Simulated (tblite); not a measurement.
# One shape, several levels: BNH3Br (SMILES NBBr)

Aim: a comparison of 3 runs (GFN2-xTB, GFN1-xTB, IPEA1-xTB) of BNH3Br. The job is set up through a Python script.

The calculation is run with tblite 0.8.0.

20 further runs of the same task are left out: 20 set aside as unsound or not needed.

## 1. Starting point

BNH3Br has 6 atoms, charge 0, and is taken as a singlet. SMILES: `NBBr`. The N1–H5 distance was set to 2.214 Å, away from the relaxed value. At this shape a bond of the SMILES string is far longer than usual.

Bond lengths: N1–B2 1.380 Å, B2–Br3 1.931 Å, N1–H4 1.006 Å, B2–H6 1.190 Å. Angles: N1–B2–Br3 119.6°, N1–B2–H6 122.0°, Br3–B2–H6 118.4°, B2–N1–H4 122.1°.

## 2. Energy and forces at GFN2-xTB (run 1)

geom.xyz

```xyz
6
start geometry
N      0.280748    -1.098078    -0.083076
B      0.755548    -0.928978     1.201724
Br     0.616948     0.799822     2.050124
H      0.334248    -1.982078    -0.559876
H     -0.652700     0.528800    -1.259400
H      1.253048    -1.820478     1.812324
```

calc.py

```python
import json
import numpy as np
from tblite.interface import Calculator
from tblite.interface import symbols_to_numbers

symbols = list(map(str, np.loadtxt("geom.xyz", skiprows=2, usecols=0, dtype=str, ndmin=1)))
numbers = np.array(symbols_to_numbers(symbols))
positions = np.loadtxt("geom.xyz", skiprows=2, usecols=(1, 2, 3), ndmin=2) / 0.52917721

calc = Calculator("GFN2-xTB", numbers, positions, charge=0, uhf=0)
calc.set("accuracy", 0.1)
sp = calc.singlepoint()

print(f"Total energy: {sp.get('energy') * 2625.4996:.8f} kJ/mol")
eps = np.atleast_2d(sp.get("orbital-energies")) * 27.211386
occ = np.atleast_2d(sp.get("orbital-occupations"))
filled = occ.sum(axis=0) if eps.shape[0] == 1 else occ[0]
homo = np.nonzero(filled > 0.5)[0].max()
print(f"HOMO {eps[0, homo]:.4f} eV")
if homo + 1 < eps.shape[1]:
    print(f"LUMO {eps[0, homo + 1]:.4f} eV, gap {eps[0, homo + 1] - eps[0, homo]:.4f} eV")
mu = sp.get("dipole") * 2.541746
print(f"Dipole moment: {np.linalg.norm(mu):.4f} D, components " + " ".join(f"{c:.4f}" for c in mu))
q = sp.get("charges")
g = sp.get("gradient")
print("atom     charge      dE/dx        dE/dy        dE/dz   (Eh/bohr)")
for i, s in enumerate(symbols):
    print(f"{s:<2}{i + 1:<3} {q[i]:9.4f} {g[i, 0]:12.7f} {g[i, 1]:12.7f} {g[i, 2]:12.7f}")
print(f"gradient norm {np.linalg.norm(g):.6f} Eh/bohr")
out = {k: np.asarray(sp.get(k)).tolist() for k in ("energy", "gradient", "charges", "dipole", "orbital-energies", "orbital-occupations")}
out.update(symbols=symbols, positions=(positions * 0.529177210903).tolist())
json.dump(out, open("results.json", "w"))
```

Launch:

```console
python calc.py
```

The program printed:

```text
------------------------------------------------------------
  cycle        total energy    energy error   density error
------------------------------------------------------------
      1     -9.406157095148  -9.4653163E+00   3.4024382E-01
      2     -9.376096838431   3.0060257E-02   3.2957350E-01
      3     -9.610281635756  -2.3418480E-01   1.6804826E-01
      4     -9.603162831962   7.1188038E-03   1.0822461E-01
      5     -9.652136341477  -4.8973510E-02   7.2595427E-02
      6     -9.668995400313  -1.6859059E-02   3.8448667E-02
      7     -9.670837052031  -1.8416517E-03   2.7397094E-02
      8     -9.671954581307  -1.1175293E-03   1.3321082E-02
      9     -9.672110528056  -1.5594675E-04   1.2240592E-02
     10     -9.672525379264  -4.1485121E-04   5.1118445E-03
     11     -9.672589861085  -6.4481821E-05   2.4374926E-03
     12     -9.672607055288  -1.7194203E-05   7.5040582E-04
     13     -9.672609395310  -2.3400222E-06   3.7608343E-04
     14     -9.672609278274   1.1703688E-07   4.2488727E-04
     15     -9.672609876718  -5.9844471E-07   1.0144533E-04
     16     -9.672609926196  -4.9477705E-08   2.7956273E-05
     17     -9.672609930618  -4.4218798E-09   9.1762282E-06
     18     -9.672609930980  -3.6207304E-10   2.3829388E-06
     19     -9.672609931006  -2.6261660E-11   6.3822458E-07
------------------------------------------------------------

 total:                                   0.004 sec
Total energy: -25395.43350481 kJ/mol
HOMO -11.1071 eV
LUMO -10.3214 eV, gap 0.7857 eV
Dipole moment: 4.7873 D, components -0.0577 -3.8765 -2.8085
atom     charge      dE/dx        dE/dy        dE/dz   (Eh/bohr)
N 1     -0.3083   -0.0025213   -0.0179308   -0.0185667
B 2      0.3288    0.0138516   -0.0135833    0.0247515
Br3     -0.2173   -0.0015203    0.0109071    0.0037564
H 4      0.1596    0.0051594   -0.0058310    0.0086764
H 5      0.0943   -0.0185962    0.0317928   -0.0238571
H 6     -0.0571    0.0036268   -0.0053548    0.0052396
gradient norm 0.062673 Eh/bohr
```

It took 0.18 s on 1 thread of Intel Xeon at 2.70GHz, shared host.

## 3. Energy and gradient at GFN1-xTB (run 2)

calc.py

```python
import json
import numpy as np
from tblite.interface import Calculator

symbols = ["N", "B", "Br", "H", "H", "H"]
numbers = np.array([7, 5, 35, 1, 1, 1])
positions = np.array([  # bohr
    [0.530537, -2.075067, -0.156991],
    [1.427779, -1.755514, 2.270929],
    [1.165863, 1.511445, 3.874173],
    [0.631637, -3.745585, -1.058012],
    [-1.233424, 0.999287, -2.379921],
    [2.367918, -3.440205, 3.424796],
])

tb = Calculator("GFN1-xTB", numbers, positions, charge=0, uhf=0)
tb.set("verbosity", 0)
tb.set("accuracy", 0.1)
wfn = tb.singlepoint()

print(f"Energy: {wfn.get('energy') * 2625.4996:.8f} kJ/mol")
eps = np.atleast_2d(wfn.get("orbital-energies")) * 27.211386
occ = np.atleast_2d(wfn.get("orbital-occupations"))
filled = occ.sum(axis=0) if eps.shape[0] == 1 else occ[0]
homo = np.nonzero(filled > 0.5)[0].max()
print(f"HOMO {eps[0, homo]:.4f} eV")
if homo + 1 < eps.shape[1]:
    print(f"LUMO {eps[0, homo + 1]:.4f} eV, gap {eps[0, homo + 1] - eps[0, homo]:.4f} eV")
mu = wfn.get("dipole") * 2.541746
print(f"|mu|: {np.linalg.norm(mu):.4f} D, components " + " ".join(f"{c:.4f}" for c in mu))
q = wfn.get("charges")
g = wfn.get("gradient")
print("atom     charge      dE/dx        dE/dy        dE/dz   (Eh/bohr)")
for i, s in enumerate(symbols):
    print(f"{s:<2}{i + 1:<3} {q[i]:9.4f} {g[i, 0]:12.7f} {g[i, 1]:12.7f} {g[i, 2]:12.7f}")
print(f"gradient norm {np.linalg.norm(g):.6f} Eh/bohr")
out = {k: np.asarray(wfn.get(k)).tolist() for k in ("energy", "gradient", "charges", "dipole", "orbital-energies", "orbital-occupations")}
out.update(symbols=symbols, positions=(positions * 0.529177210903).tolist())
json.dump(out, open("results.json", "w"))
```

Launch:

```console
python calc.py
```

The program printed:

```text
Energy: -26173.46322185 kJ/mol
HOMO -11.2379 eV
LUMO -10.1560 eV, gap 1.0819 eV
|mu|: 2.4108 D, components 0.0115 -1.9994 -1.3469
atom     charge      dE/dx        dE/dy        dE/dz   (Eh/bohr)
N 1     -0.4210    0.0041568   -0.0206985   -0.0040383
B 2      0.2971    0.0103835   -0.0017828    0.0243328
Br3     -0.1231    0.0002273   -0.0121238   -0.0077895
H 4      0.2128    0.0049183   -0.0039511    0.0093752
H 5      0.0784   -0.0211770    0.0367543   -0.0267906
H 6     -0.0442    0.0014912    0.0018019    0.0049104
gradient norm 0.063617 Eh/bohr
```

Wall time 0.27 s (1 thread of Intel Xeon at 2.70GHz, shared host).

## 4. Energy and forces at IPEA1-xTB (run 3)

geom.xyz is that of step 2.

run.py

```python
import json
import numpy as np
from tblite.interface import Calculator
from tblite.interface import symbols_to_numbers

symbols = list(map(str, np.loadtxt("geom.xyz", skiprows=2, usecols=0, dtype=str, ndmin=1)))
numbers = np.array(symbols_to_numbers(symbols))
positions = np.loadtxt("geom.xyz", skiprows=2, usecols=(1, 2, 3), ndmin=2) / 0.529177210903

xtb = Calculator("IPEA1-xTB", numbers, positions, charge=0, uhf=0)
xtb.set("accuracy", 0.1)
xtb.add("spin-polarization", 1.0)
wfn = xtb.singlepoint()

print(f"total energy: {wfn.get('energy') * 2625.4996:.8f} kJ/mol")
eps = np.atleast_2d(wfn.get("orbital-energies")) * 27.211386
occ = np.atleast_2d(wfn.get("orbital-occupations"))
filled = occ.sum(axis=0) if eps.shape[0] == 1 else occ[0]
homo = np.nonzero(filled > 0.5)[0].max()
print("  MO   occupation   energy/eV")
for i in range(max(0, homo - 4), min(eps.shape[1], homo + 5)):
    print(f"{i + 1:4d} {filled[i]:10.4f} {eps[0, i]:12.4f}")
mu = wfn.get("dipole") * 2.541746
print(f"Dipole moment: {np.linalg.norm(mu):.4f} D, components " + " ".join(f"{c:.4f}" for c in mu))
q = wfn.get("charges")
g = wfn.get("gradient")
print("atom     charge      dE/dx        dE/dy        dE/dz   (Eh/bohr)")
for i, s in enumerate(symbols):
    print(f"{s:<2}{i + 1:<3} {q[i]:9.4f} {g[i, 0]:12.7f} {g[i, 1]:12.7f} {g[i, 2]:12.7f}")
print(f"gradient norm {np.linalg.norm(g):.6f} Eh/bohr")
out = {k: np.asarray(wfn.get(k)).tolist() for k in ("energy", "gradient", "charges", "dipole", "orbital-energies", "orbital-occupations")}
out.update(symbols=symbols, positions=(positions * 0.529177210903).tolist())
json.dump(out, open("results.json", "w"))
```

Launch:

```console
python run.py
```

The program printed:

```text
------------------------------------------------------------
  cycle        total energy    energy error   density error
------------------------------------------------------------
      1     -10.33997723278  -1.0451374E+01   4.5501782E-01
      2     -10.22774890278   1.1222833E-01   4.1328509E-01
      3     -10.65294602410  -4.2519712E-01   2.4004481E-01
      4     -10.74220475594  -8.9258732E-02   1.0965817E-01
      5     -10.81779210178  -7.5587346E-02   2.1938132E-02
      6     -10.82016417492  -2.3720731E-03   6.0290716E-03
      7     -10.82023180300  -6.7628081E-05   4.6947947E-03
      8     -10.82033884854  -1.0704554E-04   1.2488022E-03
      9     -10.82033950934  -6.6080514E-07   9.4000388E-04
     10     -10.82034335681  -3.8474663E-06   3.0112650E-04
     11     -10.82034375566  -3.9884937E-07   1.0519770E-04
     12     -10.82034379515  -3.9494385E-08   5.0241566E-05
     13     -10.82034380678  -1.1624744E-08   2.0346069E-06
     14     -10.82034380680  -1.9783286E-11   1.7626324E-07
------------------------------------------------------------

 total:                                   0.006 sec
total energy: -28408.80833661 kJ/mol
  MO   occupation   energy/eV
   5     1.0000     -13.8975
   6     1.0000     -13.6073
   7     1.0000     -12.7573
   8     1.0000     -12.0282
   9     1.0000     -11.9872
  10     0.0000     -10.9076
  11     0.0000      -5.9860
  12     0.0000      -5.5422
  13     0.0000      -5.3918
Dipole moment: 2.9047 D, components -0.4763 -1.6759 -2.3243
atom     charge      dE/dx        dE/dy        dE/dz   (Eh/bohr)
N 1     -0.2827   -0.0014776   -0.0297514   -0.0241376
B 2     -0.0309    0.0169341   -0.0110314    0.0340929
Br3     -0.0548   -0.0003297   -0.0038895   -0.0034965
H 4      0.1714    0.0082168    0.0013501    0.0211390
H 5      0.1663   -0.0245216    0.0427231   -0.0309088
H 6      0.0306    0.0011780    0.0005991    0.0033111
gradient norm 0.083541 Eh/bohr
```

It took 0.22 s on 1 thread of Intel Xeon at 2.70GHz, shared host.

## 5. Overview of the runs

```tsv
run	level	spin polarization	energy (Eh)	dipole moment (D)	HOMO energy (eV)	LUMO energy (eV)	wall time
1	GFN2-xTB	–	-9.672610	4.79	-11.11	-10.32	0.18 s
2	GFN1-xTB	–	-9.968946	2.41	-11.24	-10.16	0.27 s
3	IPEA1-xTB	1	-10.820344	2.90	-11.99	-10.91	0.22 s
```

## 6. Summary of results

| quantity | value |
| --- | --- |
| run 3: total energy | -10.82034 Eh |
| run 3: dipole moment | 2.90 D |
| run 3: HOMO energy | -11.99 eV |
| run 3: LUMO energy | -10.91 eV |
| run 3: HOMO–LUMO gap | 1.08 eV |
| run 3: largest force on an atom | 2.990 eV/Å |

**Reading.** The dipole moment (its size) runs from 2.41 D (GFN1-xTB) to 4.79 D (GFN2-xTB). The HOMO–LUMO gap runs from 0.79 eV (GFN2-xTB) to 1.08 eV (GFN1-xTB). Force-field and semi-empirical energies have zeros of their own, so their totals don't compare. All runs together took 0.67 s, the longest 0.27 s.
